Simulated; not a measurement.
Born–Oppenheimer molecular dynamics of a periodic cell of 19 atoms, Mg5Te2O12 (host Mg3TeO6, host structure R-3, one Mg atom removed), cell charge -2. It goes on from the last frame of an earlier run, with new velocities.

Theory: DFT PBE, scalar-relativistic, plane waves, PAW. Settings: accuracy low, cutoff 420 eV, k mesh 2x2x2, fermi-dirac smearing 0.05 eV, no spin polarisation.

```
ensemble            : NVT, Nosé–Hoover chain
time step           : 1.5 fs
steps asked         : 100
set temperature     : 1170 K
starting velocities : zero
thermostat          : time constant 100 fs, chain length 1
seed                : 999521
```

Frames 3 fs apart, positions in Å, forces in eV/Å.

Velocities at 105.0 fs (Å/ps):

```
Mg -2.27 -2.58 5.07
Mg 0.52 -0.09 0.76
Mg -3.56 -0.29 -2.83
Mg 4.18 -0.18 -3.46
Mg 7.61 -0.95 -6.38
Te -3.34 0.56 -1.11
Te 0.71 0.40 1.54
O 3.44 4.37 2.37
O 5.42 -4.25 9.23
O -0.64 0.36 -6.40
O -2.14 5.32 11.33
O -2.06 -5.63 -16.40
O 4.77 -6.42 4.77
O -0.81 3.15 -2.26
O -3.11 -0.65 -12.71
O -3.15 9.27 1.03
O 2.56 -2.82 6.68
O 0.14 2.09 2.54
O 6.70 -6.23 6.83
```

```xyz
19
Lattice="4.2945 2.4794 3.4410 -4.2945 2.4794 3.4410 0.0000 -4.9588 3.4410" Properties=species:S:1:pos:R:3:forces:R:3 time_fs=105.0 energy_less_start_eV=-0.525 T=591
Mg -1.409 1.766 3.135 0.81 0.12 -0.91
Mg 2.041 0.300 2.804 0.36 -0.82 0.49
Mg 0.776 2.148 7.289 -0.44 -0.42 0.81
Mg 1.417 -1.842 7.302 -0.12 0.75 0.48
Mg -0.682 -1.820 3.161 -0.75 -0.80 -1.46
Te -0.093 0.074 -0.078 -1.72 -1.09 1.65
Te 0.080 -0.012 5.237 0.79 1.47 -0.69
O -0.222 -1.494 6.305 -1.95 -0.95 0.55
O 1.559 0.374 6.415 0.54 -0.59 0.05
O -0.742 1.315 6.304 -1.00 0.64 -0.53
O 0.700 1.262 3.889 -1.40 1.00 0.84
O -1.538 -0.074 3.994 0.66 -0.38 0.74
O 0.958 -1.174 4.009 -0.06 -0.01 -0.46
O 3.601 1.052 4.494 0.73 -0.36 0.02
O -2.778 2.508 4.355 1.10 0.41 1.15
O 0.856 3.889 5.717 1.67 -2.61 -1.50
O 2.543 -2.781 5.916 0.76 1.01 -0.34
O -3.952 -0.940 5.810 0.52 1.59 -1.20
O -1.020 -3.740 4.593 -0.49 1.04 0.30
19
Lattice="4.2945 2.4794 3.4410 -4.2945 2.4794 3.4410 0.0000 -4.9588 3.4410" Properties=species:S:1:pos:R:3:forces:R:3 time_fs=108.0 energy_less_start_eV=-0.381 T=551
Mg -1.414 1.758 3.148 0.87 0.16 -1.10
Mg 2.043 0.298 2.807 0.15 -0.79 0.39
Mg 0.765 2.146 7.282 -0.28 -0.42 0.84
Mg 1.429 -1.841 7.292 -0.22 0.99 0.71
Mg -0.661 -1.824 3.139 -0.86 -0.61 -1.32
Te -0.104 0.075 -0.081 -1.17 -0.76 1.69
Te 0.082 -0.010 5.242 1.00 1.03 -0.82
O -0.217 -1.483 6.313 -2.07 -1.12 0.60
O 1.577 0.360 6.443 0.03 -0.67 -0.33
O -0.747 1.317 6.283 -1.05 0.73 -0.31
O 0.690 1.281 3.925 -1.08 0.74 0.43
O -1.542 -0.092 3.946 0.99 -0.20 1.16
O 0.972 -1.193 4.022 -0.14 0.42 -0.45
O 3.601 1.060 4.487 0.71 -0.66 0.12
O -2.784 2.507 4.321 1.44 0.57 1.97
O 0.851 3.910 5.716 1.71 -2.91 -1.86
O 2.553 -2.787 5.935 0.20 0.95 -0.75
O -3.950 -0.930 5.814 0.40 1.43 -1.23
O -1.001 -3.756 4.614 -0.63 1.12 0.25
19
Lattice="4.2945 2.4794 3.4410 -4.2945 2.4794 3.4410 0.0000 -4.9588 3.4410" Properties=species:S:1:pos:R:3:forces:R:3 time_fs=111.0 energy_less_start_eV=-0.338 T=552
Mg -1.417 1.751 3.158 0.90 0.17 -1.23
Mg 2.046 0.294 2.811 -0.03 -0.70 0.33
Mg 0.752 2.143 7.278 -0.08 -0.41 0.80
Mg 1.441 -1.837 7.285 -0.40 1.18 0.87
Mg -0.642 -1.831 3.112 -0.94 -0.33 -1.07
Te -0.116 0.076 -0.082 0.01 -0.45 1.49
Te 0.086 -0.007 5.245 1.03 0.41 -0.77
O -0.223 -1.478 6.326 -2.00 -1.01 0.50
O 1.595 0.341 6.469 -0.46 -0.73 -0.66
O -0.757 1.324 6.261 -0.97 0.72 -0.07
O 0.674 1.304 3.965 -0.66 0.50 -0.03
O -1.540 -0.111 3.905 1.19 -0.02 1.47
O 0.986 -1.210 4.033 -0.23 0.81 -0.42
O 3.604 1.065 4.481 0.64 -0.87 0.17
O -2.782 2.510 4.296 1.42 0.66 2.41
O 0.855 3.915 5.705 1.39 -2.69 -1.65
O 2.563 -2.787 5.951 -0.43 0.81 -1.12
O -3.946 -0.911 5.812 0.24 0.87 -1.05
O -0.985 -3.767 4.638 -0.62 1.07 0.04
19
Lattice="4.2945 2.4794 3.4410 -4.2945 2.4794 3.4410 0.0000 -4.9588 3.4410" Properties=species:S:1:pos:R:3:forces:R:3 time_fs=114.0 energy_less_start_eV=-0.372 T=587
Mg -1.416 1.744 3.164 0.88 0.16 -1.26
Mg 2.049 0.286 2.817 -0.17 -0.57 0.29
Mg 0.739 2.139 7.276 0.15 -0.40 0.69
Mg 1.451 -1.828 7.281 -0.63 1.31 0.95
Mg -0.626 -1.838 3.081 -1.02 0.03 -0.71
Te -0.127 0.077 -0.083 1.60 -0.22 1.18
Te 0.089 -0.005 5.249 0.84 -0.28 -0.59
O -0.240 -1.479 6.341 -1.76 -0.67 0.26
O 1.611 0.319 6.492 -0.85 -0.73 -0.93
O -0.773 1.335 6.237 -0.76 0.58 0.16
O 0.654 1.330 4.004 -0.22 0.31 -0.46
O -1.533 -0.131 3.870 1.23 0.12 1.67
O 0.998 -1.224 4.042 -0.32 1.12 -0.39
O 3.611 1.065 4.475 0.53 -0.95 0.13
O -2.773 2.516 4.284 1.06 0.66 2.41
O 0.867 3.906 5.684 0.82 -2.05 -0.94
O 2.572 -2.784 5.960 -0.99 0.63 -1.39
O -3.941 -0.888 5.804 0.10 0.07 -0.75
O -0.973 -3.771 4.661 -0.50 0.88 -0.31
19
Lattice="4.2945 2.4794 3.4410 -4.2945 2.4794 3.4410 0.0000 -4.9588 3.4410" Properties=species:S:1:pos:R:3:forces:R:3 time_fs=117.0 energy_less_start_eV=-0.408 T=626
Mg -1.412 1.738 3.165 0.80 0.16 -1.18
Mg 2.051 0.277 2.824 -0.29 -0.41 0.25
Mg 0.726 2.132 7.277 0.39 -0.40 0.51
Mg 1.460 -1.814 7.280 -0.87 1.33 0.92
Mg -0.613 -1.846 3.046 -1.09 0.43 -0.28
Te -0.138 0.077 -0.083 3.16 -0.10 0.91
Te 0.094 -0.002 5.252 0.45 -0.91 -0.35
O -0.267 -1.483 6.357 -1.39 -0.18 -0.06
O 1.622 0.291 6.511 -1.11 -0.65 -1.10
O -0.794 1.350 6.214 -0.43 0.31 0.36
O 0.632 1.359 4.043 0.21 0.13 -0.83
O -1.518 -0.151 3.844 1.15 0.23 1.76
O 1.009 -1.231 4.049 -0.39 1.32 -0.37
O 3.621 1.061 4.471 0.39 -0.88 0.01
O -2.758 2.525 4.285 0.48 0.56 2.07
O 0.884 3.885 5.659 0.20 -1.24 0.02
O 2.575 -2.776 5.962 -1.35 0.46 -1.48
O -3.935 -0.863 5.792 0.03 -0.80 -0.43
O -0.963 -3.771 4.684 -0.33 0.62 -0.74
19
Lattice="4.2945 2.4794 3.4410 -4.2945 2.4794 3.4410 0.0000 -4.9588 3.4410" Properties=species:S:1:pos:R:3:forces:R:3 time_fs=120.0 energy_less_start_eV=-0.392 T=644
Mg -1.405 1.732 3.162 0.65 0.17 -0.98
Mg 2.052 0.266 2.832 -0.39 -0.21 0.21
Mg 0.714 2.124 7.280 0.61 -0.40 0.28
Mg 1.465 -1.795 7.282 -1.08 1.22 0.78
Mg -0.605 -1.853 3.010 -1.16 0.81 0.18
Te -0.147 0.078 -0.082 4.28 -0.07 0.68
Te 0.099 0.000 5.255 -0.08 -1.37 -0.16
O -0.302 -1.489 6.374 -0.94 0.35 -0.39
O 1.628 0.260 6.524 -1.21 -0.47 -1.18
O -0.817 1.366 6.192 -0.01 -0.06 0.54
O 0.611 1.388 4.077 0.58 -0.06 -1.08
O -1.497 -0.169 3.827 0.95 0.31 1.76
O 1.019 -1.231 4.054 -0.44 1.40 -0.36
O 3.633 1.051 4.466 0.23 -0.69 -0.17
O -2.740 2.538 4.297 -0.16 0.37 1.52
O 0.902 3.857 5.632 -0.33 -0.44 1.02
O 2.572 -2.767 5.956 -1.37 0.36 -1.32
O -3.928 -0.843 5.777 0.01 -1.56 -0.14
O -0.954 -3.767 4.703 -0.15 0.34 -1.18
19
Lattice="4.2945 2.4794 3.4410 -4.2945 2.4794 3.4410 0.0000 -4.9588 3.4410" Properties=species:S:1:pos:R:3:forces:R:3 time_fs=123.0 energy_less_start_eV=-0.319 T=638
Mg -1.395 1.727 3.156 0.45 0.19 -0.70
Mg 2.052 0.254 2.841 -0.49 0.03 0.19
Mg 0.704 2.115 7.284 0.80 -0.39 0.02
Mg 1.467 -1.772 7.288 -1.21 0.97 0.52
Mg -0.600 -1.856 2.974 -1.18 1.09 0.63
Te -0.154 0.078 -0.081 4.81 -0.12 0.45
Te 0.104 0.001 5.258 -0.70 -1.59 -0.08
O -0.344 -1.492 6.389 -0.46 0.84 -0.68
O 1.627 0.226 6.532 -1.15 -0.18 -1.16
O -0.840 1.382 6.173 0.45 -0.50 0.67
O 0.593 1.418 4.106 0.86 -0.30 -1.21
O -1.471 -0.187 3.819 0.66 0.35 1.65
O 1.026 -1.224 4.057 -0.45 1.36 -0.38
O 3.647 1.037 4.460 0.05 -0.41 -0.37
O -2.722 2.553 4.317 -0.70 0.12 0.88
O 0.918 3.826 5.611 -0.72 0.22 1.92
O 2.560 -2.755 5.943 -1.03 0.32 -0.92
O -3.922 -0.830 5.761 0.02 -2.08 0.12
O -0.946 -3.762 4.716 -0.01 0.09 -1.53
19
Lattice="4.2945 2.4794 3.4410 -4.2945 2.4794 3.4410 0.0000 -4.9588 3.4410" Properties=species:S:1:pos:R:3:forces:R:3 time_fs=126.0 energy_less_start_eV=-0.222 T=623
Mg -1.384 1.723 3.147 0.24 0.21 -0.38
Mg 2.050 0.242 2.851 -0.56 0.31 0.19
Mg 0.697 2.104 7.288 0.92 -0.38 -0.24
Mg 1.465 -1.744 7.295 -1.25 0.60 0.20
Mg -0.599 -1.856 2.939 -1.11 1.18 1.01
Te -0.157 0.078 -0.079 4.81 -0.26 0.18
Te 0.109 0.001 5.261 -1.34 -1.59 -0.15
O -0.388 -1.492 6.400 -0.01 1.23 -0.91
O 1.620 0.190 6.532 -0.93 0.21 -1.06
O -0.862 1.396 6.158 0.91 -0.92 0.78
O 0.579 1.447 4.129 1.05 -0.58 -1.23
O -1.440 -0.203 3.820 0.31 0.38 1.46
O 1.030 -1.209 4.058 -0.42 1.20 -0.42
O 3.662 1.021 4.452 -0.14 -0.11 -0.54
O -2.708 2.569 4.343 -1.12 -0.15 0.23
O 0.931 3.796 5.600 -0.95 0.71 2.61
O 2.543 -2.740 5.924 -0.45 0.32 -0.37
O -3.915 -0.829 5.745 0.01 -2.29 0.37
O -0.938 -3.756 4.721 0.04 -0.07 -1.73
19
Lattice="4.2945 2.4794 3.4410 -4.2945 2.4794 3.4410 0.0000 -4.9588 3.4410" Properties=species:S:1:pos:R:3:forces:R:3 time_fs=129.0 energy_less_start_eV=-0.148 T=617
Mg -1.372 1.719 3.136 0.07 0.23 -0.07
Mg 2.046 0.231 2.862 -0.59 0.60 0.19
Mg 0.693 2.091 7.291 0.99 -0.36 -0.46
Mg 1.458 -1.714 7.303 -1.21 0.13 -0.05
Mg -0.602 -1.851 2.907 -0.94 1.06 1.26
Te -0.157 0.078 -0.078 4.48 -0.45 -0.12
Te 0.112 0.000 5.264 -1.97 -1.38 -0.34
O -0.433 -1.484 6.407 0.36 1.46 -1.04
O 1.608 0.154 6.527 -0.57 0.69 -0.87
O -0.879 1.405 6.146 1.27 -1.26 0.85
O 0.571 1.474 4.146 1.14 -0.85 -1.17
O -1.407 -0.217 3.829 -0.12 0.40 1.19
O 1.033 -1.187 4.057 -0.34 0.93 -0.49
O 3.675 1.004 4.441 -0.33 0.15 -0.62
O -2.700 2.585 4.371 -1.39 -0.41 -0.35
O 0.939 3.769 5.603 -1.01 1.02 3.01
O 2.523 -2.724 5.904 0.20 0.32 0.22
O -3.908 -0.840 5.732 -0.05 -2.16 0.57
O -0.929 -3.750 4.716 -0.01 -0.12 -1.72
19
Lattice="4.2945 2.4794 3.4410 -4.2945 2.4794 3.4410 0.0000 -4.9588 3.4410" Properties=species:S:1:pos:R:3:forces:R:3 time_fs=132.0 energy_less_start_eV=-0.136 T=638
Mg -1.359 1.715 3.125 -0.05 0.26 0.19
Mg 2.039 0.221 2.873 -0.52 0.85 0.17
Mg 0.693 2.077 7.293 1.00 -0.31 -0.60
Mg 1.446 -1.683 7.311 -1.14 -0.37 -0.14
Mg -0.609 -1.843 2.879 -0.70 0.77 1.40
Te -0.154 0.078 -0.076 4.00 -0.69 -0.41
Te 0.115 -0.002 5.266 -2.54 -1.03 -0.61
O -0.478 -1.468 6.409 0.64 1.47 -1.07
O 1.592 0.121 6.517 -0.11 1.23 -0.62
O -0.890 1.408 6.138 1.49 -1.44 0.90
O 0.568 1.496 4.157 1.16 -1.07 -1.07
O -1.374 -0.229 3.845 -0.59 0.42 0.83
O 1.034 -1.160 4.053 -0.22 0.56 -0.56
O 3.688 0.987 4.426 -0.51 0.32 -0.57
O -2.699 2.599 4.397 -1.51 -0.62 -0.80
O 0.942 3.747 5.622 -0.90 1.13 3.01
O 2.504 -2.706 5.883 0.78 0.30 0.75
O -3.901 -0.863 5.721 -0.13 -1.73 0.68
O -0.921 -3.744 4.702 -0.17 -0.04 -1.48
19
Lattice="4.2945 2.4794 3.4410 -4.2945 2.4794 3.4410 0.0000 -4.9588 3.4410" Properties=species:S:1:pos:R:3:forces:R:3 time_fs=135.0 energy_less_start_eV=-0.189 T=690
Mg -1.346 1.713 3.114 -0.11 0.31 0.37
Mg 2.031 0.214 2.886 -0.34 1.04 0.09
Mg 0.696 2.062 7.293 0.96 -0.23 -0.64
Mg 1.430 -1.652 7.319 -1.04 -0.87 -0.02
Mg -0.618 -1.832 2.856 -0.42 0.41 1.42
Te -0.148 0.077 -0.075 3.45 -0.97 -0.62
Te 0.116 -0.004 5.269 -2.99 -0.59 -0.94
O -0.520 -1.444 6.404 0.81 1.25 -0.97
O 1.576 0.095 6.504 0.42 1.74 -0.32
O -0.892 1.403 6.136 1.52 -1.42 0.93
O 0.572 1.513 4.162 1.09 -1.20 -0.97
O -1.343 -0.239 3.866 -1.09 0.44 0.41
O 1.034 -1.129 4.046 -0.08 0.11 -0.64
O 3.697 0.972 4.407 -0.68 0.39 -0.37
O -2.706 2.609 4.420 -1.48 -0.76 -1.07
O 0.940 3.730 5.658 -0.63 1.05 2.58
O 2.489 -2.686 5.867 1.21 0.24 1.15
O -3.895 -0.896 5.713 -0.18 -1.08 0.62
O -0.913 -3.739 4.680 -0.42 0.15 -1.03
19
Lattice="4.2945 2.4794 3.4410 -4.2945 2.4794 3.4410 0.0000 -4.9588 3.4410" Properties=species:S:1:pos:R:3:forces:R:3 time_fs=138.0 energy_less_start_eV=-0.268 T=755
Mg -1.333 1.712 3.104 -0.12 0.38 0.47
Mg 2.021 0.212 2.899 -0.04 1.17 -0.06
Mg 0.702 2.045 7.290 0.86 -0.13 -0.58
Mg 1.410 -1.624 7.327 -0.91 -1.29 0.24
Mg -0.629 -1.819 2.837 -0.16 0.04 1.36
Te -0.139 0.076 -0.074 2.82 -1.27 -0.66
Te 0.115 -0.008 5.270 -3.24 -0.09 -1.32
O -0.558 -1.413 6.394 0.89 0.77 -0.72
O 1.561 0.077 6.488 0.93 2.13 0.00
O -0.887 1.389 6.138 1.34 -1.18 0.94
O 0.582 1.524 4.162 0.95 -1.20 -0.88
O -1.318 -0.247 3.889 -1.60 0.47 -0.05
O 1.033 -1.096 4.035 0.03 -0.37 -0.67
O 3.704 0.958 4.387 -0.84 0.36 -0.04
O -2.722 2.616 4.437 -1.29 -0.83 -1.12
O 0.935 3.719 5.709 -0.22 0.80 1.76
O 2.479 -2.664 5.856 1.46 0.13 1.40
O -3.889 -0.936 5.708 -0.14 -0.30 0.36
O -0.908 -3.732 4.652 -0.72 0.42 -0.44
```

Of the whole run (150 fs, mean temperature of the second half 644 K): The conserved energy stayed within 0.33 meV per atom of its start (net change 0.048 meV per atom), so the integration is sound. The mean temperature of the second half is 45 % below the set value. A run of 0.15 ps of so small a system gives no equilibrium averages. Limits of this set-up: low accuracy level, charged cell in a uniform background, uncorrected.

Run time: 11 min on 1 CPU thread of a shared host.
